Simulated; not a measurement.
# Si60B4 defect cell: levels of theory

Aim: for Si60B4 defect cell, compare levels of theory.

Method: DFT LDA, scalar-relativistic, plane waves, PAW, and further levels as typed in the inputs.

## Step 1: Starting point

Symmetry: P1, No. 1, triclinic system. Conventional cell: a = 10.804 Å, b = 10.804 Å, c = 10.804 Å, α = 90.00°, β = 90.00°, γ = 90.00°. Around B (site symmetry 1) lie 4 Si at 2.31 to 2.35 Å. Around B (site symmetry 1) lie 4 Si at 2.34 to 2.37 Å. B (site symmetry 1) is surrounded by 4 Si at 2.32 to 2.35 Å. Si (site symmetry 1) is surrounded by 4 Si at 2.32 to 2.36 Å. Si (site symmetry 1) is surrounded by 4 Si at 2.32 to 2.37 Å. Si (site symmetry 1) has 4 Si at 2.32 to 2.35 Å as nearest neighbours. Only part of the 64 independent sites is listed.

Coordinates:

```cif
data_structure
_symmetry_space_group_name_H-M 'P 1'
_symmetry_Int_Tables_number 1
_cell_length_a 10.8040
_cell_length_b 10.8040
_cell_length_c 10.8040
_cell_angle_alpha 90.000
_cell_angle_beta 90.000
_cell_angle_gamma 90.000
_cell_volume 1261.11
loop_
_atom_site_label
_atom_site_type_symbol
_atom_site_fract_x
_atom_site_fract_y
_atom_site_fract_z
_atom_site_occupancy
B1 B 0.00041 0.74969 0.25225 1
B2 B 0.99977 0.00010 0.50146 1
B3 B 0.49916 0.99945 0.00017 1
B4 B 0.37469 0.37390 0.62481 1
Si1 Si 0.99967 0.00056 0.99846 1
Si2 Si 0.99935 0.25107 0.25172 1
Si3 Si 0.24860 0.00060 0.24909 1
Si4 Si 0.24921 0.24919 0.99961 1
Si5 Si 0.12592 0.12566 0.12505 1
Si6 Si 0.12466 0.37500 0.37490 1
Si7 Si 0.37573 0.12442 0.37499 1
Si8 Si 0.37491 0.37495 0.12523 1
Si9 Si 0.00018 0.25124 0.74992 1
Si10 Si 0.25145 0.99972 0.74956 1
Si11 Si 0.25009 0.25033 0.50025 1
Si12 Si 0.12620 0.12605 0.62546 1
Si13 Si 0.12469 0.37491 0.87631 1
Si14 Si 0.37520 0.12379 0.87436 1
Si15 Si 0.99947 0.50107 0.99990 1
Si16 Si 0.25209 0.50061 0.25012 1
Si17 Si 0.24960 0.75090 0.99978 1
Si18 Si 0.12424 0.62553 0.12501 1
Si19 Si 0.12610 0.87493 0.37235 1
Si20 Si 0.37573 0.62326 0.37642 1
Si21 Si 0.37669 0.87460 0.12392 1
Si22 Si 0.99871 0.50081 0.49981 1
Si23 Si 0.99945 0.74977 0.75193 1
Si24 Si 0.25032 0.50069 0.75072 1
Si25 Si 0.25094 0.75098 0.49934 1
Si26 Si 0.12480 0.62430 0.62434 1
Si27 Si 0.12606 0.87454 0.87493 1
Si28 Si 0.37436 0.62445 0.87573 1
Si29 Si 0.37459 0.87455 0.62546 1
Si30 Si 0.50046 0.25073 0.25016 1
Si31 Si 0.74838 0.00058 0.25046 1
Si32 Si 0.75094 0.24922 0.00233 1
Si33 Si 0.62386 0.12567 0.12504 1
Si34 Si 0.62455 0.37576 0.37474 1
Si35 Si 0.87284 0.12392 0.37542 1
Si36 Si 0.87707 0.37363 0.12498 1
Si37 Si 0.50134 0.00056 0.49965 1
Si38 Si 0.49868 0.24835 0.74931 1
Si39 Si 0.74966 0.99792 0.74843 1
Si40 Si 0.75028 0.24962 0.49930 1
Si41 Si 0.62462 0.12425 0.62586 1
Si42 Si 0.62652 0.37692 0.87566 1
Si43 Si 0.87569 0.12635 0.87661 1
Si44 Si 0.87636 0.37612 0.62441 1
Si45 Si 0.49852 0.50081 0.99991 1
Si46 Si 0.49995 0.74918 0.24880 1
Si47 Si 0.75130 0.50043 0.24901 1
Si48 Si 0.75036 0.75028 0.00048 1
Si49 Si 0.62707 0.62497 0.12382 1
Si50 Si 0.62503 0.87440 0.37551 1
Si51 Si 0.87519 0.62532 0.37448 1
Si52 Si 0.87538 0.87453 0.12548 1
Si53 Si 0.49972 0.49896 0.50046 1
Si54 Si 0.49935 0.75134 0.75041 1
Si55 Si 0.75043 0.50009 0.74995 1
Si56 Si 0.74779 0.75113 0.49925 1
Si57 Si 0.62589 0.62441 0.62487 1
Si58 Si 0.62479 0.87404 0.87484 1
Si59 Si 0.87544 0.62462 0.87383 1
Si60 Si 0.87447 0.87523 0.62606 1
```

## Step 2: Relaxing cell and atoms: Si60B4 defect cell, no spin

input.yaml reads:

```yaml
crystal:
  lattice:
    - [10.804, 0.0, 0.0]
    - [0.0, 10.804, 0.0]
    - [0.0, 0.0, 10.804]
  atoms:
    - { symbol: B, position: [0.0004083927, 0.7496937522, 0.2522498808] }
    - { symbol: B, position: [-0.0002333322, 0.000101453, 0.5014647178] }
    - { symbol: B, position: [0.4991584298, -0.0005476089, 0.0001736424] }
    - { symbol: B, position: [0.3746946779, 0.3738959972, 0.6248103698] }
    - { symbol: Si, position: [-0.000332126, 0.0005585631, -0.0015409002] }
    - { symbol: Si, position: [-0.0006480739, 0.2510657081, 0.2517191142] }
    - { symbol: Si, position: [0.2486012777, 0.00059686, 0.2490923659] }
    - { symbol: Si, position: [0.2492069112, 0.2491930033, -0.0003910662] }
    - { symbol: Si, position: [0.1259222879, 0.1256594051, 0.1250547429] }
    - { symbol: Si, position: [0.1246637256, 0.3750030441, 0.3749019526] }
    - { symbol: Si, position: [0.3757340368, 0.124415428, 0.3749942661] }
    - { symbol: Si, position: [0.3749064535, 0.3749515845, 0.1252306717] }
    - { symbol: Si, position: [0.0001829508, 0.2512355133, 0.7499195894] }
    - { symbol: Si, position: [0.2514453279, -0.0002830924, 0.7495578199] }
    - { symbol: Si, position: [0.2500932416, 0.2503289878, 0.5002495487] }
    - { symbol: Si, position: [0.1261958195, 0.1260545566, 0.6254576457] }
    - { symbol: Si, position: [0.1246886928, 0.3749068731, 0.8763082173] }
    - { symbol: Si, position: [0.3752047891, 0.1237867705, 0.8743617501] }
    - { symbol: Si, position: [-0.0005345365, 0.5010664613, -9.91892e-05] }
    - { symbol: Si, position: [0.2520919167, 0.5006077559, 0.2501155191] }
    - { symbol: Si, position: [0.2495967198, 0.7508998328, -0.0002227982] }
    - { symbol: Si, position: [0.1242372052, 0.6255258541, 0.1250118089] }
    - { symbol: Si, position: [0.1261005745, 0.8749318833, 0.3723531211] }
    - { symbol: Si, position: [0.3757306242, 0.6232619947, 0.3764242467] }
    - { symbol: Si, position: [0.3766858245, 0.874604747, 0.1239219716] }
    - { symbol: Si, position: [-0.0012931081, 0.5008077144, 0.4998129228] }
    - { symbol: Si, position: [-0.0005538319, 0.7497746948, 0.7519330939] }
    - { symbol: Si, position: [0.2503211027, 0.5006902323, 0.7507190926] }
    - { symbol: Si, position: [0.2509426334, 0.750982369, 0.4993424043] }
    - { symbol: Si, position: [0.1248008258, 0.6242958531, 0.6243417593] }
    - { symbol: Si, position: [0.1260565603, 0.8745355835, 0.8749267388] }
    - { symbol: Si, position: [0.3743587316, 0.6244507564, 0.8757295797] }
    - { symbol: Si, position: [0.3745877175, 0.8745537577, 0.6254568286] }
    - { symbol: Si, position: [0.5004632426, 0.250733453, 0.2501580567] }
    - { symbol: Si, position: [0.7483767671, 0.0005833918, 0.2504612451] }
    - { symbol: Si, position: [0.750942371, 0.2492165229, 0.002333217] }
    - { symbol: Si, position: [0.6238593242, 0.1256728557, 0.1250425354] }
    - { symbol: Si, position: [0.6245491182, 0.3757553983, 0.374739513] }
    - { symbol: Si, position: [0.8728381879, 0.1239195868, 0.3754236006] }
    - { symbol: Si, position: [0.8770714232, 0.3736289715, 0.1249843157] }
    - { symbol: Si, position: [0.5013427745, 0.0005617089, 0.4996523317] }
    - { symbol: Si, position: [0.4986838906, 0.2483513964, 0.749307751] }
    - { symbol: Si, position: [0.7496590064, -0.0020817458, 0.748432363] }
    - { symbol: Si, position: [0.7502810519, 0.2496214436, 0.4993013415] }
    - { symbol: Si, position: [0.6246228071, 0.1242478482, 0.6258584933] }
    - { symbol: Si, position: [0.6265179138, 0.3769193035, 0.8756569769] }
    - { symbol: Si, position: [0.8756915518, 0.1263542165, 0.8766090789] }
    - { symbol: Si, position: [0.8763561689, 0.3761220691, 0.6244125764] }
    - { symbol: Si, position: [0.4985193461, 0.5008118778, -8.68497e-05] }
    - { symbol: Si, position: [0.4999484718, 0.7491767672, 0.2487958613] }
    - { symbol: Si, position: [0.7512978218, 0.5004304896, 0.2490142238] }
    - { symbol: Si, position: [0.7503613667, 0.7502828584, 0.0004830151] }
    - { symbol: Si, position: [0.6270670778, 0.6249678803, 0.1238156024] }
    - { symbol: Si, position: [0.6250338233, 0.8744017433, 0.3755077451] }
    - { symbol: Si, position: [0.8751948745, 0.6253207162, 0.374475147] }
    - { symbol: Si, position: [0.8753828941, 0.8745277156, 0.1254787665] }
    - { symbol: Si, position: [0.4997213947, 0.4989648219, 0.500461425] }
    - { symbol: Si, position: [0.4993464514, 0.751336432, 0.7504099928] }
    - { symbol: Si, position: [0.7504329001, 0.500093803, 0.7499450648] }
    - { symbol: Si, position: [0.7477909129, 0.7511312204, 0.4992466568] }
    - { symbol: Si, position: [0.6258850998, 0.6244090054, 0.6248675246] }
    - { symbol: Si, position: [0.6247924937, 0.8740387863, 0.874841069] }
    - { symbol: Si, position: [0.875440898, 0.6246166436, 0.8738299858] }
    - { symbol: Si, position: [0.8744694414, 0.8752312267, 0.6260618309] }
scf:
  occupations: { method: gaussian, width: 0.1 }
output:
  forces: true
  stress: false
  eigenvalues: true
hamiltonian:
  xc: lda
relax:
  f_tol: 0.01
  max_steps: 80
  cell: { stress_tol: 0.05, fix: [shape] }
kpoints:
  mp_grid: { grid: [2, 2, 2], shift: [0.5, 0.5, 0.5] }
```

On the command line:

```sh
$ dft run input.yaml --threads 8 --pin off --max-ram 20480MiB --backend cpu --events-out ev --progress --plain --runs-dir out
```

Standard output:

```text
Warning: RAYON_NUM_THREADS=8 ignored (pool sized by the plan → 8); use --threads N
Engine: dft, x86_64-unknown-linux-gnu
Pseudopotentials: kind: paw
Pseudopotential: B, paw, valence charge 3, recommended cutoff 420 eV (normal), B.paw
Pseudopotential: Si, paw, valence charge 4, recommended cutoff 420 eV (normal), Si.paw
Functional definition: SPW92
  exchange = slater_x
  correlation = pw_c
Crystal: 64 atoms, lattice volume = 1261.112 Å³
Basis set: ecut = 420 eV, 24573 PW (Γ)
Bands: 190, of which v1, the nominal top of the filled ones, is band 126 counted from 1 (125 counted from 0)
Symmetry: 1 space group operations
Space group: P1 (ITA 1), of the structure as read, at distance tolerance 1.1e-4 Å
k-points: 4 of 8 (time reversal used)
Non-local potential: B, projectors of the file, l = 0: 2, l = 1: 2, l = 2: 1
Non-local potential: Si, projectors of the file, l = 0: 2, l = 1: 2, l = 2: 2
PAW form: soft (Blöchl's): semilocal exchange-correlation on the pseudo side does not see the compensation charge
PAW frozen core: B, regenerated for the run's functional, and the local potential with it (the file was generated under x = pbe(κ = 0.804, μ = 0.2195149727645171), c = pbe(β = 0.06672455060314922))
PAW frozen core: Si, regenerated for the run's functional, and the local potential with it (the file was generated under x = pbe(κ = 0.804, μ = 0.2195149727645171), c = pbe(β = 0.06672455060314922))
PAW one-centre angular grid: B, 110 points (default); XC on 64 Gauss nodes
PAW one-centre angular grid: Si, 110 points (default); XC on 64 Gauss nodes
Initial density: superposition of atomic densities (neutral atoms: chi_scale 0, normalization atom), corrected by the library's trained network
Initial wavefunctions: pseudopotential atomic-orbital guess
Functional: x = slater, c = lda
SCF iter   1: F=—  HF=-37108.877553 eV  |F-HF|=—  |Δ(HF+E_count)|=         —  Δρ=5.21e-3  dr2=5.36e-1  ethr=1.77e-3  ⟨swp⟩=7.8  Hψ=4059  notcnv=0  defer=26
preconditioner: auto → Resta (q_TF=auto, 2.086 Å⁻¹)  ε∞=5.6  [insulator: Δε(μ)=0.353 eV  Ē_g=7.744 eV  σ=0.100 eV  W_gap=0.99  n_scr=178 (ndim 8)  ℏωp=16.6 eV  f_vac=0.000  D(μ)=0.69/eV (n_scr^D=0)  ε∞_Penn≈5.6]
SCF iter   2: F=—  HF=-37108.803593 eV  |F-HF|=—  |Δ(HF+E_count)|=   7.40e-2  Δρ=2.75e-3  dr2=1.16e-1  ethr=2.13e-4  ⟨swp⟩=1.0  Hψ=876  notcnv=0  defer=33
SCF iter   3: F=—  HF=-37108.784985 eV  |F-HF|=—  |Δ(HF+E_count)|=   1.86e-2  Δρ=4.23e-4  dr2=2.89e-3  ethr=4.60e-5  ⟨swp⟩=2.5  Hψ=825  notcnv=0  defer=33
SCF iter   4: F=—  HF=-37108.784921 eV  |F-HF|=—  |Δ(HF+E_count)|=   6.37e-5  Δρ=8.82e-5  dr2=2.10e-4  ethr=1.15e-6  ⟨swp⟩=2.5  Hψ=1060  notcnv=0  defer=33
SCF iter   5: F=—  HF=-37108.784963 eV  |F-HF|=—  |Δ(HF+E_count)|=   4.16e-5  Δρ=2.62e-5  dr2=1.09e-5  ethr=8.34e-8  ⟨swp⟩=2.0  Hψ=835  notcnv=0  defer=33
SCF iter   6: F=—  HF=-37108.784005 eV  |F-HF|=—  |Δ(HF+E_count)|=   9.58e-4  Δρ=3.85e-6  dr2=3.21e-7  ethr=4.34e-9  ⟨swp⟩=2.5  Hψ=1024  notcnv=0  defer=33
SCF iter   7: F=-37108.784005 eV  HF=-37108.784005 eV  |F-HF|=9.46e-9  |Δ(HF+E_count)|=   3.67e-8  Δρ=5.83e-7  dr2=1.21e-8  ethr=3.97e-11  ⟨swp⟩=14.5  Hψ=4570  notcnv=0
SCF 1 converged in 7 iterations: F = -37108.784005 eV  dr2 = 1.21e-8
relax step   1: F+E_penalty+E_count = -37108.78400471 eV  Δ(F+E_penalty+E_count) = +0.000e0 eV  max|allowed force component| = 2.478e0 eV/Å  Δτ_max = 0.0000 Å  P = -3.441 GPa  Ω = 1261.112 Å³  fix = [alpha, beta, gamma, b/a, c/a]  reactions: b/a +0.015, c/a -0.001 GPa; alpha +0.151, beta -0.158, gamma +0.108 GPa/rad  (7 SCF iters, dr2 threshold 1.00e-7 eV, accepted)
[... 14 lines left out ...]
relax step   2: F+E_penalty+E_count = -37113.71252962 eV  Δ(F+E_penalty+E_count) = -4.929e0 eV  max|allowed force component| = 1.126e0 eV/Å  Δτ_max = 0.1949 Å  P = -1.228 GPa  Ω = 1212.342 Å³  energy of the carried Pulay correction = +1.482e-2 eV  fix = [alpha, beta, gamma, b/a, c/a]  reactions: b/a -0.021, c/a -0.023 GPa; alpha +0.078, beta -0.081, gamma +0.045 GPa/rad  (7 SCF iters, dr2 threshold 6.40e-6 eV, accepted)
[... 33 lines left out ...]
[... 119 lines left out ...]
    - { symbol: Si, position: [0.004006099491719002, 0.24495995193614428, 0.7449453559335542] }
    - { symbol: Si, position: [0.24971893069140152, 0.005618104735512926, 0.7494711365849842] }
    - { symbol: Si, position: [0.25988752718208, 0.25900389204044194, 0.5168963072390589] }
    - { symbol: Si, position: [0.11576893852773153, 0.11118278828620327, 0.6065132401616713] }
    - { symbol: Si, position: [0.12920052161335882, 0.3757639785629075, 0.8716888786672493] }
    - { symbol: Si, position: [0.39034553272369554, 0.11410432986262514, 0.8832813799418998] }
    - { symbol: Si, position: [0.003992254459377593, 0.5053866796538944, 0.003943008465587051] }
    - { symbol: Si, position: [0.24462083058326903, 0.5054287468646694, 0.24937135054836834] }
    - { symbol: Si, position: [0.25045436677634364, 0.7510352827097438, 0.005466316068916758] }
    - { symbol: Si, position: [0.1110595968067612, 0.645450413082405, 0.1425126058192936] }
    - { symbol: Si, position: [0.0986706311367549, 0.8758890272095748, 0.37340495031465265] }
    - { symbol: Si, position: [0.3752217743314372, 0.6233297428334527, 0.37921420454217686] }
    - { symbol: Si, position: [0.3872485700769188, 0.8910049380562195, 0.11064619055459383] }
    - { symbol: Si, position: [-0.0006935615388392907, 0.5049102081591136, 0.49543695167910046] }
    - { symbol: Si, position: [0.00041419130431521377, 0.7525349419064606, 0.7445486760716967] }
    - { symbol: Si, position: [0.26498845386894304, 0.4839413704686936, 0.7355229999616933] }
    - { symbol: Si, position: [0.24210073847317276, 0.7548061123674464, 0.49391445388477884] }
    - { symbol: Si, position: [0.13061784945596183, 0.6210974744854086, 0.6262963431450765] }
    - { symbol: Si, position: [0.12661069784086837, 0.875162599362472, 0.8746591461730002] }
    - { symbol: Si, position: [0.3702719165920403, 0.6221963045021375, 0.8723364787036086] }
    - { symbol: Si, position: [0.37228220227776676, 0.8739035133981349, 0.6247202108775799] }
    - { symbol: Si, position: [0.502073374654264, 0.24562680202304515, 0.24672318995277923] }
    - { symbol: Si, position: [0.7535082989125591, 0.00019480220637554607, 0.2472030553398309] }
    - { symbol: Si, position: [0.7444083290535115, 0.24630952530595804, 0.0005499684052574757] }
    - { symbol: Si, position: [0.6127927250704576, 0.10838951892883422, 0.11155516118964902] }
    - { symbol: Si, position: [0.6236671875859786, 0.3746821502921981, 0.37806309621867107] }
    - { symbol: Si, position: [0.8884825462475197, 0.10778939808640137, 0.3873446980483877] }
    - { symbol: Si, position: [0.8738578104791801, 0.37316338359856477, 0.12645311074115959] }
    - { symbol: Si, position: [0.5000275316585191, 0.0010805904968730514, 0.49992570703485467] }
    - { symbol: Si, position: [0.4828673147777747, 0.2593275573469712, 0.7395737167344413] }
    - { symbol: Si, position: [0.7490856397064474, -0.0030258497797972534, 0.7487974340222922] }
    - { symbol: Si, position: [0.7539903144929502, 0.24453092732755774, 0.4972856891436794] }
    - { symbol: Si, position: [0.6224040646546409, 0.12938687942711147, 0.6283900653221431] }
    - { symbol: Si, position: [0.6204531750959223, 0.37146453670082147, 0.8703284795219186] }
    - { symbol: Si, position: [0.8748952276390589, 0.12357395789406188, 0.8752066352505635] }
    - { symbol: Si, position: [0.8758821200212907, 0.37567964758463096, 0.6230110608238747] }
    - { symbol: Si, position: [0.5001676571626618, 0.5004492346151385, -0.0008269036103502577] }
    - { symbol: Si, position: [0.4964925613287371, 0.7528298450961751, 0.24731247649772717] }
    - { symbol: Si, position: [0.7530701883102272, 0.5041936986205579, 0.25507017578055247] }
    - { symbol: Si, position: [0.7507094807902879, 0.7579368559291273, 0.003089712957900842] }
    - { symbol: Si, position: [0.6265940375953144, 0.6262259946833857, 0.12543778517346393] }
    - { symbol: Si, position: [0.6270601954428195, 0.8747612004973297, 0.3738440334744545] }
    - { symbol: Si, position: [0.8899266472454388, 0.6419006595447312, 0.3608986642140853] }
    - { symbol: Si, position: [0.8885569447212385, 0.8609257183172763, 0.14195234039988608] }
    - { symbol: Si, position: [0.48491523291411315, 0.48336807859003444, 0.5152856168763965] }
    - { symbol: Si, position: [0.5021405027723027, 0.7533090211321907, 0.7552002145680621] }
    - { symbol: Si, position: [0.7493414708785512, 0.500343219612802, 0.7504289478768073] }
    - { symbol: Si, position: [0.7560785556407152, 0.7502190381131754, 0.4989456663188981] }
    - { symbol: Si, position: [0.6222915574142763, 0.623956275152354, 0.6227156279394768] }
    - { symbol: Si, position: [0.6137746023743536, 0.890392648846477, 0.8897023573746902] }
    - { symbol: Si, position: [0.8740494174009493, 0.6292960125238141, 0.8751743278740243] }
    - { symbol: Si, position: [0.8887314909692733, 0.8898439876567504, 0.6100599006823262] }
```

Run time: 2.1 min. Hardware: 8 threads of Intel Xeon Platinum 8375C at 2.90GHz (Ice Lake), shared host; peak memory 4.2 GiB.

Step by step:

```
step  energy from step 1 (eV/cell)  largest force component (eV/Å)  pressure (GPa)  volume (Å³)
   1                        0.0000                          2.4778           -3.44      1261.11
   2                       -4.9285                          1.1255           -1.23      1212.34
   3                       -6.0018                          0.4238           -0.86      1200.75
   4                       -6.0970                          0.1412            0.01      1188.90
   5                       -6.1021                          0.0133            0.00      1189.13
   6                       -6.1022                          0.0020            0.00      1189.08
   7                       -6.0856                          0.0019           -0.02      1189.08
```

Step 1 is the start. Step 7 repeats the geometry before it on a plane-wave basis chosen anew for that cell, so its energy need not be comparable with the rows above.

|  | before | after | change |
| --- | --- | --- | --- |
| a (Å) | 10.804 | 10.594 | -1.9 % |
| b (Å) | 10.804 | 10.594 | -1.9 % |
| c (Å) | 10.804 | 10.594 | -1.9 % |
| volume (Å³/atom) | 19.70 | 18.58 | -5.7 % |
| shortest distance (Å) | 2.307 | 2.024 | -12.3 % |
| space group (0.01 Å) | P1 | P1 | same |

(Part 1 of 4 ends here.)
